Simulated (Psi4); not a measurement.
# GaSiH7O (SMILES [SiH3][OH+][GaH3-]): TPSS/6-31G(d) (spherical functions)

Aim: the vertical ionisation energy of GaSiH7O at TPSS/6-31G* (spherical functions), from 2 runs. 

The results are computed with Psi4 1.11.

7 further runs of the same task are left out: 5 that didn't finish, 2 set aside as unsound or not needed. Runs told in other sessions of the task aren't counted.

## Step 1: The molecule

GaSiH7O has 10 atoms, charge 0, and is taken as a singlet. SMILES: `[SiH3][OH+][GaH3-]`. The coordinates come from a PBE0-D4/def2-TZVP relaxation.

Bond lengths: Si1–O2 1.685 Å, O2–Ga3 2.176 Å, Si1–H4 1.485 Å, Si1–H5 1.480 Å, Si1–H6 1.475 Å, O2–H7 0.960 Å, Ga3–H8 1.571 Å, Ga3–H9 1.583 Å, Ga3–H10 1.578 Å. Some angles: Si1–O2–Ga3 118.1°, Si1–O2–H7 117.7°, Ga3–O2–H7 112.1°, O2–Si1–H4 106.7°, O2–Si1–H5 110.5°, O2–Si1–H6 105.9°, O2–Ga3–H8 100.1°, O2–Ga3–H9 92.2°, O2–Ga3–H10 95.6°, H4–Si1–H5 110.0°.

## Step 2: The energy at TPSS/6-31G(d) (spherical functions)

job.inp

```
memory 2200 MB

molecule m {
  0 1
  Si
  O 1 1.685497
  Ga 2 2.176108 1 118.05296
  H 1 1.484657 2 106.72622 3 -179.80058
  H 1 1.479904 4 109.95331 2 119.88182
  H 1 1.474754 5 111.98742 4 -124.69543
  H 2 0.960275 1 117.65245 6 159.7671
  H 3 1.57141 2 100.05588 7 -100.06767
  H 3 1.582853 8 118.89619 2 98.21709
  H 3 1.578095 8 119.62106 9 159.35152
  units angstrom
  symmetry c1
  no_reorient
  no_com
}

set basis 6-31G*
set puream true
set e_convergence 1e-09
set d_convergence 1e-08
set scf_type pk
set dft_radial_points 99
set dft_spherical_points 590

energy_value, wavefunction = energy("tpss", return_wfn=True)
oeprop(wavefunction, "QUADRUPOLE", "MULLIKEN_CHARGES", "MAYER_INDICES")
```

Started as:

```
$ psi4 -i job.inp -o job.out -n 1
```

job.out (excerpt; [...] marks lines left out):

```text
[...]
  Running in c1 symmetry.
[...]
  Nuclear repulsion =  256.165784262817851
[...]
  Multiplicity = 1
[...]
  Nalpha       = 30
  Nbeta        = 30
[...]
    Number of basis functions: 78
[...]
   @RKS iter   1: -2291.28436229265026   -1.28544e+00   3.95881e-02 DIIS/ADIIS
[...]
   @RKS iter  13: -2293.50913522528026    2.72848e-12   3.58590e-09 DIIS
[...]
    Orbital Energies [Eh]
    ---------------------
    Doubly Occupied:
       1A   -371.537042     2A    -65.722081     3A    -45.454948
       4A    -40.227874     5A    -40.224665     6A    -40.224527
       7A    -18.965447     8A     -5.315209     9A     -5.157600
      10A     -3.618931    11A     -3.610009    12A     -3.609606
      13A     -3.534855    14A     -3.530758    15A     -3.530248
      16A     -0.996301    17A     -0.704940    18A     -0.700453
      19A     -0.699868    20A     -0.696653    21A     -0.696518
      22A     -0.564440    23A     -0.480248    24A     -0.428376
      25A     -0.377851    26A     -0.354496    27A     -0.332379
      28A     -0.308800    29A     -0.251145    30A     -0.246030
[...]
  @RKS Final Energy: -2293.50913522528026
   => Energetics <=
    Nuclear Repulsion Energy =            256.1657842628178514
    One-Electron Energy =               -3702.4010851190778340
    Two-Electron Energy =                1259.8763015891695431
    DFT Exchange-Correlation Energy =    -107.1501359581898214
    Empirical Dispersion Energy =           0.0000000000000000
    VV10 Nonlocal Energy =                  0.0000000000000000
    Total Energy =                      -2293.5091352252802608
[...]
 Multipole Moments:
 ------------------------------------------------------------------------------------
     Multipole            Electronic (a.u.)      Nuclear  (a.u.)        Total (a.u.)
 ------------------------------------------------------------------------------------
 L = 1.  Multiply by 2.5417464519 to convert [e a0] to [Debye]
 Dipole X            :          0.2060410           -0.5210795           -0.3150385
 Dipole Y            :         -6.1861204            7.4401517            1.2540314
 Dipole Z            :          8.5444640           -9.2804123           -0.7359483
 Magnitude           :                                                    1.4877714
 L = 2.  Multiply by 1.3450342976 to convert [e a0^2] to [Debye ang]
 Quadrupole XX       :        -56.0089497           24.9751866          -31.0337631
 Quadrupole XY       :          2.3588173           -3.8598433           -1.5010261
[...]
  Mulliken Charges: (a.u.)
   Center  Symbol    Alpha    Beta     Spin     Total
       1    SI     6.68763  6.68763  0.00000  0.62473
       2     O     4.34807  4.34807  0.00000 -0.69613
       3    GA    15.57290 15.57290  0.00000 -0.14580
       4     H     0.54459  0.54459  0.00000 -0.08918
       5     H     0.53465  0.53465  0.00000 -0.06930
       6     H     0.52740  0.52740  0.00000 -0.05481
       7     H     0.26811  0.26811  0.00000  0.46378
       8     H     0.49695  0.49695  0.00000  0.00610
       9     H     0.51456  0.51456  0.00000 -0.02912
      10     H     0.50514  0.50514  0.00000 -0.01027
[...]
```

It took 29 s on 1 thread of AMD EPYC 9R45 (Zen 5), shared host; peak memory 1.5 GiB.

## Step 3: The doublet cation

input.json

```json
{
 "schema_name": "qcschema_input",
 "schema_version": 1,
 "molecule": {
  "schema_name": "qcschema_molecule",
  "schema_version": 2,
  "symbols": ["Si", "O", "Ga", "H", "H", "H", "H", "H", "H", "H"],
  "geometry": [-0.91595025, 1.28520274, -2.43642389, -1.45924651, -0.441629, 0.1842483, 1.66692741, -1.04123909, 2.78772398, -3.33933503, 1.39839733, -3.84559266, 1.05068773, 0.07691185, -4.01547904, -0.13152494, 3.80439663, -1.53918193, -2.50180842, -1.91769407, 0.01908623, 0.57939003, 0.27703385, 5.21621102, 3.56326758, 0.47904557, 1.04426266, 1.64462865, -4.01680185, 2.59062554],
  "molecular_charge": 1,
  "molecular_multiplicity": 2,
  "fix_symmetry": "c1",
  "fix_com": true,
  "fix_orientation": true
 },
 "driver": "energy",
 "model": {
  "method": "tpss",
  "basis": "6-31G*"
 },
 "keywords": {
  "reference": "uks",
  "puream": true,
  "e_convergence": 1e-09,
  "d_convergence": 1e-08,
  "scf_type": "pk",
  "dft_radial_points": 99,
  "dft_spherical_points": 590,
  "maxiter": 100,
  "scf_properties": ["QUADRUPOLE", "MAYER_INDICES", "DIPOLE"]
 }
}
```

Started as:

```
$ psi4 --qcschema input.json -n 1 --memory 2200MB
```

stdout (excerpt; [...] marks lines left out):

```text
[...]
  Running in c1 symmetry.
[...]
  Nuclear repulsion =  256.165787704500872
[...]
  Multiplicity = 2
[...]
  Nalpha       = 30
  Nbeta        = 29
[...]
    Number of basis functions: 78
[...]
   @UKS iter   1: -2290.88120418075459   -8.82285e-01   3.94398e-02 DIIS/ADIIS
[...]
   @UKS iter  26: -2293.14757875010582   -2.27374e-12   7.90933e-09 DIIS
[...]
   @S^2 Observed:                7.575536656E-01
[...]
  @UKS Final Energy: -2293.14757875010582
   => Energetics <=
    Nuclear Repulsion Energy =            256.1657877045008718
    One-Electron Energy =               -3688.7965165718410390
    Two-Electron Energy =                1246.3184662234045845
    DFT Exchange-Correlation Energy =    -106.8353161061704952
    Empirical Dispersion Energy =           0.0000000000000000
    VV10 Nonlocal Energy =                  0.0000000000000000
    Total Energy =                      -2293.1475787501058221
  UHF NO Occupations:
  HONO-2 :   28  A 1.9994461
  HONO-1 :   29  A 1.9969919
[...]
 Multipole Moments:
 ------------------------------------------------------------------------------------
     Multipole            Electronic (a.u.)      Nuclear  (a.u.)        Total (a.u.)
 ------------------------------------------------------------------------------------
 L = 1.  Multiply by 2.5417464519 to convert [e a0] to [Debye]
 Dipole X            :        -28.0910564           28.0427797           -0.0482767
 Dipole Y            :         17.1485138          -17.7173161           -0.5688023
 Dipole Z            :        -52.3936287           53.2534271            0.8597984
 Magnitude           :                                                    1.0320465
 L = 2.  Multiply by 1.3450342976 to convert [e a0^2] to [Debye ang]
 Quadrupole XX       :       -171.8818452          149.1875871          -22.6942581
 Quadrupole XY       :         70.3383897          -70.1609955            0.1773942
[...]
```

The result, in JSON:

```text
{
 "driver": "energy",
 "model": {
  "method": "tpss",
  "basis": "6-31G*"
 },
 "success": true,
 "return_result": -2293.147578750106,
 "properties": {
  "calcinfo_nbasis": 78,
  "calcinfo_nmo": 78,
  "calcinfo_nalpha": 30,
  "calcinfo_nbeta": 29,
  "calcinfo_natom": 10,
  "nuclear_repulsion_energy": 256.1657877045009,
  "return_energy": -2293.147578750106,
  "scf_one_electron_energy": -3688.796516571841,
  "scf_two_electron_energy": 1246.3184662234046,
  "scf_xc_energy": -106.8353161061705,
  "scf_dipole_moment": [-0.048276657054802996, -0.568802273494363, 0.8597984269228007],
  "scf_total_energy": -2293.147578750106,
  "scf_iterations": 26
 }
}
```

It took 92 s on 1 thread of AMD EPYC 9R45 (Zen 5), shared host; peak memory 1.5 GiB.

## Step 4: Results

Level: TPSS/6-31G* (spherical functions).

```
                                          quantity           value
                     singlet GaSiH7O: total energy  -2293.50914 Eh
                    singlet GaSiH7O: dipole moment          3.78 D
                      singlet GaSiH7O: HOMO energy        -6.69 eV
                      singlet GaSiH7O: LUMO energy        -1.35 eV
                    singlet GaSiH7O: HOMO–LUMO gap         5.34 eV
                      doublet cation: total energy  -2293.14758 Eh
doublet cation: HOMO energy (highest over α and β)       -12.83 eV
 doublet cation: LUMO energy (lowest over α and β)       -12.78 eV
                              doublet cation: ⟨S²⟩           0.758
vertical ionisation energy (to the doublet cation)        9.838 eV
```

**Reading.** Removing an electron at fixed nuclei costs 9.84 eV (227 kcal/mol). −ε(HOMO) before ionisation, 6.69 eV, is 3.14 eV below this ionisation energy. Mulliken charges (singlet GaSiH7O) run from -0.70 on O2 to +0.62 on Si1; they depend strongly on the basis.
